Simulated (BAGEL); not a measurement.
# RI-MP2/def2-SVP (density fitting with qzvpp-jkfit) run of SiPNH6O (SMILES N[SiH](O)P)

Aim: the energy change on altering one bond length of SiPNH6O at RI-MP2/def2-SVP (density fitting with qzvpp-jkfit), from 2 runs. 

The calculation is run with BAGEL 1.2.2.

### 1 The molecule

The species is SiPNH6O (10 atoms), meant as a singlet with charge 0. As SMILES, `N[SiH](O)P`. Geometry: relaxed at GFN2-xTB. This is one conformer, not always the lowest.

Bond lengths: N1–Si2 1.717 Å, Si2–O3 1.634 Å, Si2–P4 2.246 Å, N1–H5 1.008 Å, N1–H6 1.007 Å, Si2–H7 1.464 Å, O3–H8 0.953 Å, P4–H9 1.384 Å, P4–H10 1.379 Å. Some angles: N1–Si2–O3 111.2°, N1–Si2–P4 106.7°, O3–Si2–P4 109.0°, N1–Si2–H7 106.3°, O3–Si2–H7 108.4°, P4–Si2–H7 115.3°, Si2–N1–H5 119.2°, Si2–N1–H6 117.9°, Si2–O3–H8 122.2°, Si2–P4–H9 94.8°.

### 2 A single-point energy at RI-MP2/def2-SVP (density fitting with qzvpp-jkfit)

File job.json:

```json
{ "bagel" : [

{
  "title" : "molecule",
  "basis" : "svp",
  "df_basis" : "qzvpp-jkfit",
  "angstrom" : "true",
  "geometry" : [
    { "atom" : "N", "xyz" : [       0.425650,       1.604060,       0.195160 ] },
    { "atom" : "Si", "xyz" : [       0.061890,      -0.056100,       0.440620 ] },
    { "atom" : "O", "xyz" : [      -1.332270,      -0.238570,       1.273300 ] },
    { "atom" : "P", "xyz" : [      -0.176540,      -0.973760,      -1.594960 ] },
    { "atom" : "H", "xyz" : [       0.078480,       2.067180,      -0.629650 ] },
    { "atom" : "H", "xyz" : [       0.362730,       2.221720,       0.987520 ] },
    { "atom" : "H", "xyz" : [       1.155130,      -0.600520,       1.247140 ] },
    { "atom" : "H", "xyz" : [      -1.832980,      -1.049130,       1.254000 ] },
    { "atom" : "H", "xyz" : [       0.138510,      -2.256130,      -1.181950 ] },
    { "atom" : "H", "xyz" : [       1.119390,      -0.718740,      -1.991180 ] }
  ]
},

{ "title" : "hf" },

{ "title" : "mp2", "ncore" : 12 }

]}
```

Command:

```console
BAGEL_NUM_THREADS=1 BAGEL job.json > job.out
```

The log of the run:

```text
* using 1 threads per process

  ===============================================================
  ===============================================================

  *** Geometry ***

  { "atom" : "N", "xyz" : [      0.804362,      3.031234,      0.368799 ] },
  { "atom" : "Si", "xyz" : [      0.116955,     -0.106014,      0.832651 ] },
  { "atom" : "O", "xyz" : [     -2.517625,     -0.450832,      2.406188 ] },
  { "atom" : "P", "xyz" : [     -0.333612,     -1.840140,     -3.014038 ] },
  { "atom" : "H", "xyz" : [      0.148306,      3.906404,     -1.189866 ] },
  { "atom" : "H", "xyz" : [      0.685460,      4.198442,      1.866142 ] },
  { "atom" : "H", "xyz" : [      2.182879,     -1.134818,      2.356753 ] },
  { "atom" : "H", "xyz" : [     -3.463830,     -1.982568,      2.369717 ] },
  { "atom" : "H", "xyz" : [      0.261746,     -4.263468,     -2.233562 ] },
  { "atom" : "H", "xyz" : [      2.115341,     -1.358222,     -3.762785 ] },

  Number of auxiliary basis functions:      518

  Since a DF basis is specified, we compute 2- and 3-index integrals:
    o Being stored without compression. Storage requirement is 0.037 GB

  Number of basis functions:       94
  Number of electrons      :       50

    * METHOD: MOLECULE                             0.24

  *** RHF ***

  === Nuclear Repulsion ===
   230.2189672742

      * DIIS with orbital gradients will be used.

  === RHF iteration (svp) ===
      0       -761.99637877          0.01944255           0.08
      1       -762.16616993          0.01189308           0.08
      2       -762.24550974          0.00132174           0.09
      3       -762.24726022          0.00042238           0.08
      4       -762.24738463          0.00010491           0.08
      5       -762.24739785          0.00002141           0.09
      6       -762.24739873          0.00000501           0.09
      7       -762.24739877          0.00000152           0.09
      8       -762.24739878          0.00000039           0.09
      9       -762.24739878          0.00000014           0.09
     10       -762.24739878          0.00000006           0.09
     11       -762.24739878          0.00000002           0.09
     12       -762.24739878          0.00000001           0.09
    * SCF iteration converged.

    * Permanent dipole moment:
           (    0.119334,     0.148620,    -0.099297) a.u.

    * METHOD: HF                                   1.30

  *** RHF ***

  === Nuclear Repulsion ===
   230.2189672742

      * DIIS with orbital gradients will be used.

  === RHF iteration (svp) ===
      0       -762.24739878          0.00000000           0.08
    * SCF iteration converged.

    * Permanent dipole moment:
           (    0.119334,     0.148620,    -0.099297) a.u.

  === DF-MP2 calculation ===

    * freezing 12 orbitals
    * 3-index integral transformation done
    * assembly done

      MP2 correlation energy:   -0.5755782093      0.05

      MP2 total energy:       -762.8229769867

    * METHOD: MP2                                  0.23

  ===============================================================
```

Run time: 1.9 s. Hardware: 1 thread of Arm Neoverse V2, shared host; peak memory 0.14 GiB.

### 3 The distorted shape, same level

File input.json:

```json
{ "bagel" : [

{
  "title" : "molecule",
  "basis" : "svp",
  "df_basis" : "qzvpp-jkfit",
  "angstrom" : true,
  "geometry" : [
    { "atom" : "N", "xyz" : [    0.435087,    1.511424,    0.076322 ] },
    { "atom" : "Si", "xyz" : [    0.071327,   -0.148736,    0.321782 ] },
    { "atom" : "O", "xyz" : [   -1.322833,   -0.331206,    1.154462 ] },
    { "atom" : "P", "xyz" : [   -0.167103,   -1.066396,   -1.713798 ] },
    { "atom" : "H", "xyz" : [    0.087917,    1.974544,   -0.748488 ] },
    { "atom" : "H", "xyz" : [    0.362730,    2.221720,    0.987520 ] },
    { "atom" : "H", "xyz" : [    1.164567,   -0.693156,    1.128302 ] },
    { "atom" : "H", "xyz" : [   -1.823543,   -1.141766,    1.135162 ] },
    { "atom" : "H", "xyz" : [    0.147947,   -2.348766,   -1.300788 ] },
    { "atom" : "H", "xyz" : [    1.128827,   -0.811376,   -2.110018 ] }
  ]
},
{
  "title" : "hf"
},
{
  "title" : "mp2",
  "ncore" : 12
}

]}
```

Command:

```console
BAGEL_NUM_THREADS=1 BAGEL input.json > input.out
```

The log of the run:

```text
* using 1 threads per process

  ===============================================================
  ===============================================================

  *** Geometry ***

  { "atom" : "N", "xyz" : [      0.822195,      2.856177,      0.144228 ] },
  { "atom" : "Si", "xyz" : [      0.134788,     -0.281070,      0.608080 ] },
  { "atom" : "O", "xyz" : [     -2.499792,     -0.625889,      2.181617 ] },
  { "atom" : "P", "xyz" : [     -0.315779,     -2.015196,     -3.238609 ] },
  { "atom" : "H", "xyz" : [      0.166139,      3.731347,     -1.414437 ] },
  { "atom" : "H", "xyz" : [      0.685460,      4.198442,      1.866142 ] },
  { "atom" : "H", "xyz" : [      2.200713,     -1.309875,      2.132182 ] },
  { "atom" : "H", "xyz" : [     -3.445997,     -2.157625,      2.145145 ] },
  { "atom" : "H", "xyz" : [      0.279579,     -4.438524,     -2.458133 ] },
  { "atom" : "H", "xyz" : [      2.133174,     -1.533278,     -3.987356 ] },

  Number of auxiliary basis functions:      518

  Since a DF basis is specified, we compute 2- and 3-index integrals:
    o Being stored without compression. Storage requirement is 0.037 GB

  Number of basis functions:       94
  Number of electrons      :       50

    * METHOD: MOLECULE                             0.23

  *** RHF ***

  === Nuclear Repulsion ===
   229.4601139666

      * DIIS with orbital gradients will be used.

  === RHF iteration (svp) ===
      0       -761.98274394          0.01917698           0.09
      1       -762.14830218          0.01190246           0.09
      2       -762.22926992          0.00130365           0.08
      3       -762.23109230          0.00034101           0.09
      4       -762.23118024          0.00011449           0.08
      5       -762.23119423          0.00002434           0.09
      6       -762.23119528          0.00000584           0.08
      7       -762.23119535          0.00000184           0.08
      8       -762.23119535          0.00000052           0.08
      9       -762.23119535          0.00000019           0.09
     10       -762.23119535          0.00000008           0.09
     11       -762.23119535          0.00000002           0.09
     12       -762.23119535          0.00000001           0.09
    * SCF iteration converged.

    * Permanent dipole moment:
           (    0.123706,     0.128591,    -0.124759) a.u.

    * METHOD: HF                                   1.30

  *** RHF ***

  === Nuclear Repulsion ===
   229.4601139666

      * DIIS with orbital gradients will be used.

  === RHF iteration (svp) ===
      0       -762.23119535          0.00000000           0.08
    * SCF iteration converged.

    * Permanent dipole moment:
           (    0.123706,     0.128590,    -0.124759) a.u.

  === DF-MP2 calculation ===

    * freezing 12 orbitals
    * 3-index integral transformation done
    * assembly done

      MP2 correlation energy:   -0.5788013582      0.05

      MP2 total energy:       -762.8099967096

    * METHOD: MP2                                  0.23

  ===============================================================
```

Run time: 1.9 s. Hardware: 1 thread of Arm Neoverse V2, shared host; peak memory 0.14 GiB.

### 4 Results

At RI-MP2/def2-SVP (density fitting with qzvpp-jkfit), 12 core orbitals frozen:

| quantity | value |
| --- | --- |
| first shape: total energy | -762.82298 Eh |
| first shape: correlation energy (12 core orbitals frozen) | -575.6 mEh |
| distorted shape: total energy | -762.81000 Eh |
| distorted shape: correlation energy (12 core orbitals frozen) | -578.8 mEh |
| energy change with the N1–H6 bond stretched from 1.007 to 1.158 Å | 0.353 eV |

**Reading.** With the N1–H6 bond stretched from 1.007 to 1.158 Å the energy rises by 0.35 eV (34.1 kJ/mol). The first shape isn't relaxed at this level, so the change isn't measured from a minimum.
